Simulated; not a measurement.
# CoCl2: the cost of one run

Computed with an electronic-structure code (DFT PBEsol+U (U_eff = 7 eV on Co d), plane waves, PAW, unless a step's input says otherwise).

The COD entry's cell or inner coordinates are ideal or old and differ from later refinements, so a difference from it is no clean test against experiment.

### 1 The starting structure

It takes space group R-3m (No. 166, trigonal). The conventional cell has a = 3.544 Å, b = 3.544 Å, c = 17.430 Å, α = 90.00°, β = 90.00°, γ = 120.00°. Co (site symmetry -3m) has 6 Cl at 2.51 Å as nearest neighbours. Cl (site symmetry 3m) is surrounded by 3 Co at 2.51 Å.

Coordinates:

```
Co Cl
1.0
     1.77200    1.02306    5.81000
    -1.77200    1.02306    5.81000
     0.00000   -2.04613    5.81000
Co Cl
1 2
Direct
  0.00000 0.00000 0.00000
  0.25000 0.25000 0.25000
  0.75000 0.75000 0.75000
```

An earlier series on this cell reached its lowest free state from «ferromagnetic start, free, symmetry kept, no search», perhaps among other starts.

### 2 Spin-orbit coupling, direction held

input.yaml

```yaml
crystal:
  lattice:
    - [1.77199906, 1.02306413, 5.80999978]
    - [-1.77199906, 1.02306413, 5.80999978]
    - [0.0, -2.04612827, 5.80999978]
  atoms:
    - { symbol: Co, position: [0.0, 0.0, 0.0], spin: 3.0, spin_axis: [0.0, 0.0, 1.0] }
    - { symbol: Cl, position: [0.25, 0.25, 0.25] }
    - { symbol: Cl, position: [0.75, 0.75, 0.75] }
basis:
  ecutwfc: 420
  ecutrho_ratio: 4
kpoints:
  mp_grid: { grid: [6, 6, 6] }
hamiltonian:
  xc: pbesol
  hubbard:
    sites:
      - { site: 0, l: d, u_eff: 7.0, starting_ns: [{ occupation_matrix: s0 }] }
    occupation_matrices:
      s0:
        spinor_matrix:
          - [[0.97, 0.0], [0.0, 0.0], [0.0, 0.0], [0.0, 0.0], [0.0, 0.0], [0.0, 0.0], [0.0, 0.0], [0.0, 0.0], [0.0, 0.0], [0.0, 0.0]]
          - [[0.0, 0.0], [0.97, 0.0], [0.0, 0.0], [0.0, 0.0], [0.0, 0.0], [0.0, 0.0], [0.0, 0.0], [0.0, 0.0], [0.0, 0.0], [0.0, 0.0]]
          - [[0.0, 0.0], [0.0, 0.0], [0.97, 0.0], [0.0, 0.0], [0.0, 0.0], [0.0, 0.0], [0.0, 0.0], [0.0, 0.0], [0.0, 0.0], [0.0, 0.0]]
          - [[0.0, 0.0], [0.0, 0.0], [0.0, 0.0], [0.97, 0.0], [0.0, 0.0], [0.0, 0.0], [0.0, 0.0], [0.0, 0.0], [0.0, 0.0], [0.0, 0.0]]
          - [[0.0, 0.0], [0.0, 0.0], [0.0, 0.0], [0.0, 0.0], [0.97, 0.0], [0.0, 0.0], [0.0, 0.0], [0.0, 0.0], [0.0, 0.0], [0.0, 0.0]]
          - [[0.0, 0.0], [0.0, 0.0], [0.0, 0.0], [0.0, 0.0], [0.0, 0.0], [0.02, 0.0], [0.0, 0.0], [0.0, 0.0], [0.0, 0.0], [0.0, 0.0]]
          - [[0.0, 0.0], [0.0, 0.0], [0.0, 0.0], [0.0, 0.0], [0.0, 0.0], [0.0, 0.0], [0.54865, 0.0], [0.0, 0.0], [0.0, 0.0], [0.47196, 0.0]]
          - [[0.0, 0.0], [0.0, 0.0], [0.0, 0.0], [0.0, 0.0], [0.0, 0.0], [0.0, 0.0], [0.0, 0.0], [0.54865, 0.0], [0.47196, 0.0], [0.0, 0.0]]
          - [[0.0, 0.0], [0.0, 0.0], [0.0, 0.0], [0.0, 0.0], [0.0, 0.0], [0.0, 0.0], [0.0, 0.0], [0.47196, 0.0], [0.44135, 0.0], [0.0, 0.0]]
          - [[0.0, 0.0], [0.0, 0.0], [0.0, 0.0], [0.0, 0.0], [0.0, 0.0], [0.0, 0.0], [0.47196, 0.0], [0.0, 0.0], [0.0, 0.0], [0.44135, 0.0]]
    ns_hold: { iters: 8 }
scf:
  occupations: { method: gaussian, width: 0.05 }
  lower_state_search: "off"
  max_iter: 150
output:
  forces: true
  stress: true
  eigenvalues: true
  populations: true
  hubbard: { sites: [{ site: 0, l: d }] }
magnetization:
  noncollinear: true
  spin_orbit: true
  spin_locking: { lock_directions: true }
```

The typed matrices put 0.97 on the chosen orbitals and 0.02 on the others, and are held for 8 cycles. The lock stays on to the end, so the result is a constrained state. This run includes spin–orbit coupling.

Run with:

```sh
> dft run input.yaml --threads 2 --pin off --max-ram 3072MiB --backend cpu --events-out ev --progress --plain --runs-dir out
```

**Question.** How long does this run take on 2 threads of Intel Xeon Platinum 8488C (Sapphire Rapids), shared host, and how much memory does it need?

About 36 s, with a peak of 0.67 GiB.
